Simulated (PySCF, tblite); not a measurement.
# C₄H₁₂Si₂: a rotation path, then NMR shifts on frames

How do NMR shifts of C₄H₁₂Si₂ (`C[SiH2][SiH2]C1CC1`) change as the atoms move?

Programs: tblite 0.8.0 and PySCF 2.14.0, with density-fitted response routines of our own. Each step states its level of theory. These are calculated values for one molecule in the gas phase, unless marked as measured. Atoms count from 0, in the outputs and in this text.

## (1) The starting structure

18 atoms, charge 0, multiplicity 1; geometry from: GFN2-xTB.

Bonds of the start (Å): C0–Si1 1.90, Si1–Si2 2.32, Si2–C3 1.89, C3–C4 1.50, C4–C5 1.49, C5–C3 1.50, C0–H6 1.09, C0–H7 1.09, C0–H8 1.09, Si1–H9 1.47, Si1–H10 1.47, Si2–H11 1.47, Si2–H12 1.47, C3–H13 1.08, C4–H14 1.08, C4–H15 1.08, C5–H16 1.08, C5–H17 1.08.

## (2) The rotation path with GFN2-xTB

The job: settings as JSON, then the geometry in Å.

```
{"job": {"kind": "neb", "xc": "GFN2-xTB", "basis": "xTB", "atoms": [1, 2, 3, 4], "turn": 120}, "charge": 0, "multiplicity": 1}
C      2.840565    -0.528226    -0.273588
Si     1.523437     0.489880     0.644627
Si    -0.143726     1.158302    -0.817828
C     -1.775383     0.259014    -0.514409
C     -2.221277    -0.058620     0.884613
C     -1.785216    -1.160364    -0.022022
H      3.624795    -0.865605     0.397977
H      2.407485    -1.408956    -0.740433
H      3.309979     0.058815    -1.058349
H      1.045340    -0.341104     1.762960
H      2.207090     1.628056     1.278405
H      0.195980     0.910633    -2.230514
H     -0.441220     2.596763    -0.721706
H     -2.578098     0.506187    -1.200737
H     -1.572771     0.212812     1.705309
H     -3.271834     0.026712     1.122214
H     -2.534374    -1.835646    -0.409678
H     -0.839531    -1.642337     0.181503
```

Level: GFN2-xTB climbing-image nudged elastic band, gas phase.

Command:

```console
OMP_NUM_THREADS=1 python probes_run.py task.json out
```

This one command runs all jobs of the session in turn.

Output:

```text
image   E - E0 / eV
  0       0.0000
  1       0.0141
  2       0.0394
  3       0.0514
  4       0.0455
  5       0.0346
  6       0.0270
  7       0.0222
  8       0.0202
```

The final band, with the dihedral Si1–Si2–C3–C4:

```tsv
image	dihedral (°)	energy (eV)	energy (kcal/mol)
0	38	0.000	0.0
1	53	0.014	0.3
2	68	0.039	0.9
3	83	0.051	1.2
4	97	0.045	1.0
5	112	0.035	0.8
6	126	0.027	0.6
7	141	0.022	0.5
8	156	0.020	0.5
```

## (3) NMR shieldings: image 0, PBE0/pcSseg-1

The job: settings as JSON, then the geometry in Å.

```
{"job": {"kind": "nmr", "xc": "PBE0", "basis": "pcSseg-1", "pop": false}, "charge": 0, "multiplicity": 1}
C      2.840600    -0.528200    -0.273600
Si     1.523400     0.489900     0.644600
Si    -0.143700     1.158300    -0.817800
C     -1.775400     0.259000    -0.514400
C     -2.221300    -0.058600     0.884600
C     -1.785200    -1.160400    -0.022000
H      3.624800    -0.865600     0.398000
H      2.407500    -1.409000    -0.740400
H      3.310000     0.058800    -1.058300
H      1.045300    -0.341100     1.763000
H      2.207100     1.628100     1.278400
H      0.196000     0.910600    -2.230500
H     -0.441200     2.596800    -0.721700
H     -2.578100     0.506200    -1.200700
H     -1.572800     0.212800     1.705300
H     -3.271800     0.026700     1.122200
H     -2.534400    -1.835600    -0.409700
H     -0.839500    -1.642300     0.181500
```

Level: GIAO PBE0/pcSseg-1 NMR shielding, non-relativistic, gas phase.

Output:

```text
coarse grid: 15032 points
cycle   1  E = -738.0360366974  dE =  3.794e-01  |g| = 4.273e-01  |ddm| = 3.633e+00
cycle   2  E = -738.0168986604  dE =  1.914e-02  |g| = 5.074e-01  |ddm| = 7.752e-01
cycle   3  E = -738.0849770135  dE = -6.808e-02  |g| = 3.395e-02  |ddm| = 4.633e-01
cycle   4  E = -738.0852185545  dE = -2.415e-04  |g| = 1.483e-02  |ddm| = 4.857e-02
cycle   5  E = -738.0852672550  dE = -4.870e-05  |g| = 5.421e-03  |ddm| = 1.796e-02
cycle   6  E = -738.0852748811  dE = -7.626e-06  |g| = 6.656e-04  |ddm| = 5.905e-03
final grid: 133152 points
cycle   7  E = -738.1199986127  dE = -2.868e-05  |g| = 8.146e-03  |ddm| = 2.401e-02
cycle   8  E = -738.1199894546  dE =  9.158e-06  |g| = 1.009e-02  |ddm| = 1.534e-02
cycle   9  E = -738.1200156028  dE = -2.615e-05  |g| = 3.900e-04  |ddm| = 8.656e-03
cycle  10  E = -738.1200156301  dE = -2.725e-08  |g| = 1.570e-04  |ddm| = 5.755e-04
cycle  11  E = -738.1200156359  dE = -5.843e-09  |g| = 4.644e-05  |ddm| = 1.706e-04
cycle  12  E = -738.1200156365  dE = -5.232e-10  |g| = 9.064e-06  |ddm| = 6.028e-05
converged SCF energy = -738.1200156365

GIAO shielding tensors (ppm)
atom      isotropic    diamagn.    paramagn.     s11        s22        s33       span
  0 C      194.967     252.268     -57.300    188.864    196.356    199.682     10.818
  1 Si     439.426     881.207    -441.781    411.782    423.578    482.917     71.135
  2 Si     413.300     881.165    -467.865    370.589    406.181    463.130     92.541
  3 C      195.599     255.220     -59.621    164.884    189.333    232.580     67.697
  4 C      183.317     254.029     -70.712    154.909    177.296    217.746     62.837
  5 C      183.155     251.668     -68.513    154.552    177.344    217.570     63.018
  6 H       31.378      28.361       3.017     26.179     28.037     39.919     13.740
  7 H       31.689      31.870      -0.181     26.517     30.402     38.148     11.631
  8 H       31.648      29.619       2.029     26.856     29.071     39.019     12.163
  9 H       28.105      30.967      -2.862     24.139     28.306     31.870      7.731
 10 H       28.021      29.813      -1.792     23.990     26.155     33.918      9.929
 11 H       27.505      30.296      -2.791     23.819     25.759     32.937      9.118
 12 H       27.427      29.635      -2.208     23.389     25.573     33.319      9.930
 13 H       31.831      31.101       0.730     24.068     27.878     43.548     19.480
 14 H       31.628      32.644      -1.016     24.567     30.257     40.059     15.491
 15 H       31.059      30.255       0.804     24.773     26.408     41.995     17.222
 16 H       31.032      30.331       0.701     24.781     26.443     41.873     17.092
 17 H       31.685      32.928      -1.243     24.582     30.174     40.298     15.716
```

Wall time 38 s (1 thread of Arm Neoverse N1, shared host); peak memory 0.81 GiB.

Shifts follow as δ = σ(reference) − σ, with reference shieldings (ppm) from runs at the same level and on the same kind of geometry: ¹H TMS 31.72, ¹³C TMS 186.9, ²⁹Si TMS 349.2. The references are single molecules in the gas phase. Each atom is listed at this fixed geometry, with no averaging over motion; a spectrum would average atoms that exchange fast.

```tsv
atoms	environment	σ (ppm)	δ (ppm)
C5	three-membered-ring carbon	183.2	3.8
C4	three-membered-ring carbon	183.3	3.6
C0	methyl carbon bonded to Si	195.0	-8.0
C3	three-membered-ring carbon	195.6	-8.7
H12	hydrogen on a silicon bonded to C, Si	27.43	4.29
H11	hydrogen on a silicon bonded to C, Si	27.50	4.21
H10	hydrogen on a silicon bonded to C, Si	28.02	3.70
H9	hydrogen on a silicon bonded to C, Si	28.11	3.61
H16	hydrogen on a three-membered-ring carbon	31.03	0.68
H15	hydrogen on a three-membered-ring carbon	31.06	0.66
H6	hydrogen on a methyl carbon bonded to Si	31.38	0.34
H14	hydrogen on a three-membered-ring carbon	31.63	0.09
H8	hydrogen on a methyl carbon bonded to Si	31.65	0.07
H17	hydrogen on a three-membered-ring carbon	31.68	0.03
H7	hydrogen on a methyl carbon bonded to Si	31.69	0.03
H13	hydrogen on a three-membered-ring carbon	31.83	-0.11
Si2	silicon bonded to C, Si, 2 H	413.3	-64.1
Si1	silicon bonded to C, Si, 2 H	439.4	-90.3
```

Ring of atoms C3, C4, C5: NICS(0) -45.7, NICS(1) -8.9, NICS(1)zz -25.9 ppm (means of both faces).

In rings of three or four atoms NICS is ruled by the nearby σ bonds, so it says little on aromaticity.

## (4) Nuclear shieldings: image 1, PBE0/pcSseg-1

The job: settings as JSON, then the geometry in Å.

```
{"job": {"kind": "nmr", "xc": "PBE0", "basis": "pcSseg-1", "pop": false}, "charge": 0, "multiplicity": 1}
C      2.891800    -0.512800    -0.368100
Si     1.548600     0.394800     0.625600
Si    -0.138000     1.155800    -0.769800
C     -1.748000     0.193900    -0.543600
C     -2.356600     0.046100     0.822300
C     -1.762100    -1.142200     0.144600
H      3.671700    -0.897300     0.282600
H      2.483300    -1.354800    -0.920400
H      3.361900     0.151100    -1.088200
H      1.085400    -0.548300     1.658800
H      2.205900     1.479900     1.371200
H      0.199500     1.042100    -2.200000
H     -0.460400     2.577500    -0.557500
H     -2.467900     0.293800    -1.348900
H     -1.832900     0.471000     1.666300
H     -3.431500     0.098100     0.914000
H     -2.425700    -1.906900    -0.231700
H     -0.833600    -1.535600     0.531200
```

With the program's defaults for keys left out, this is: GIAO PBE0/pcSseg-1 NMR shielding, non-relativistic, gas phase.

Output:

```text
coarse grid: 15032 points
cycle   1  E = -738.0352322143  dE =  3.782e-01  |g| = 4.271e-01  |ddm| = 3.633e+00
cycle   2  E = -738.0160851662  dE =  1.915e-02  |g| = 5.071e-01  |ddm| = 7.747e-01
cycle   3  E = -738.0841398884  dE = -6.805e-02  |g| = 3.363e-02  |ddm| = 4.622e-01
cycle   4  E = -738.0843735820  dE = -2.337e-04  |g| = 1.496e-02  |ddm| = 4.721e-02
cycle   5  E = -738.0844231466  dE = -4.956e-05  |g| = 5.412e-03  |ddm| = 1.806e-02
cycle   6  E = -738.0844307347  dE = -7.588e-06  |g| = 6.400e-04  |ddm| = 5.798e-03
final grid: 133152 points
cycle   7  E = -738.1193345036  dE = -3.233e-05  |g| = 8.172e-03  |ddm| = 2.795e-02
cycle   8  E = -738.1193254556  dE =  9.048e-06  |g| = 1.010e-02  |ddm| = 1.526e-02
cycle   9  E = -738.1193516119  dE = -2.616e-05  |g| = 4.096e-04  |ddm| = 8.561e-03
cycle  10  E = -738.1193516419  dE = -3.000e-08  |g| = 1.702e-04  |ddm| = 6.100e-04
cycle  11  E = -738.1193516488  dE = -6.876e-09  |g| = 5.089e-05  |ddm| = 1.884e-04
cycle  12  E = -738.1193516494  dE = -6.239e-10  |g| = 8.896e-06  |ddm| = 6.277e-05
converged SCF energy = -738.1193516494

GIAO shielding tensors (ppm)
atom      isotropic    diamagn.    paramagn.     s11        s22        s33       span
  0 C      195.568     251.916     -56.349    189.731    196.697    200.276     10.545
  1 Si     439.397     881.231    -441.834    411.460    423.978    482.751     71.291
  2 Si     413.810     881.197    -467.387    371.926    403.607    465.897     93.971
  3 C      196.436     254.726     -58.290    166.153    189.389    233.764     67.611
  4 C      183.983     254.822     -70.839    155.484    178.729    217.735     62.251
  5 C      181.843     250.906     -69.063    152.804    176.260    216.466     63.663
  6 H       31.380      28.315       3.065     26.135     28.074     39.932     13.797
  7 H       31.637      31.757      -0.120     26.530     30.198     38.182     11.652
  8 H       31.646      29.491       2.155     26.811     29.030     39.098     12.287
  9 H       28.066      31.007      -2.941     24.080     28.299     31.818      7.737
 10 H       28.024      29.842      -1.817     23.955     26.227     33.891      9.936
 11 H       27.471      30.369      -2.898     23.759     25.767     32.888      9.129
 12 H       27.486      29.639      -2.153     23.353     25.782     33.324      9.971
 13 H       31.851      31.214       0.637     24.003     27.956     43.595     19.593
 14 H       31.768      32.545      -0.778     24.982     30.197     40.125     15.144
 15 H       31.069      30.320       0.749     24.837     26.372     41.997     17.160
 16 H       31.034      30.334       0.700     24.785     26.502     41.816     17.031
 17 H       31.426      32.770      -1.344     24.212     29.718     40.349     16.138
```

Run time: 37 s. Hardware: 1 thread of Arm Neoverse N1, shared host; peak memory 0.81 GiB.

Key values: δ C5 5.1, C4 2.9, C0 -8.6, C3 -9.5, H11 4.25, H12 4.23 ppm.

[end of part 1 of 2]
